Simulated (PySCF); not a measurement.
# C2H6Cl2Si2: the cost of one run

The runs use PySCF 2.14.0, with density-fitted response routines of our own; the level of theory stands in each step. All values are computed, except where a source is named. Atoms count from 0, in the outputs and in this text.

**1. The molecule as given**

12 atoms, charge 0, multiplicity 1; geometry from: GFN2-xTB. The atoms were then displaced at random by about 0.01 Å, so the start is not that level's minimum.

Bonds of the start (Å): Cl0–C1 1.75, C1–C2 1.32, C2–Si3 1.83, Si3–Si4 2.33, Si4–Cl5 2.02, C1–H6 1.07, C2–H7 1.10, Si3–H8 1.48, Si3–H9 1.47, Si4–H10 1.46, Si4–H11 1.49.

**2. Geometry optimisation at PBE0-D3(BJ)/def2-SVP**

Job settings and geometry (Å):

```
{"job": {"xc": "PBE0", "basis": "def2-SVP", "d3": "d3bj", "grid": 1, "shake": 0.01, "kind": "geom"}, "charge": 0, "multiplicity": 1}
Cl     3.492830     1.189390     0.164790
C      1.823010     0.687200     0.094510
C      1.435520    -0.518400    -0.293740
Si    -0.303790    -1.092870    -0.355980
Si    -1.782870     0.577420     0.319440
Cl    -3.688080    -0.100000     0.277800
H      1.145880     1.459280     0.403550
H      2.235340    -1.217620    -0.581560
H     -0.407030    -2.304620     0.494720
H     -0.576810    -1.543850    -1.724490
H     -1.774070     1.773200    -0.513930
H     -1.560240     1.062580     1.705870
```

Command:

```console
> OMP_NUM_THREADS=1 python probes_run.py task.json out
```

The driver reads the jobs from task.json and runs them one after another.

**Question.** How long does this first job take on 1 thread of Arm Neoverse N1, shared host, and how much memory does it need?

About 76 s, with a peak of 0.55 GiB.
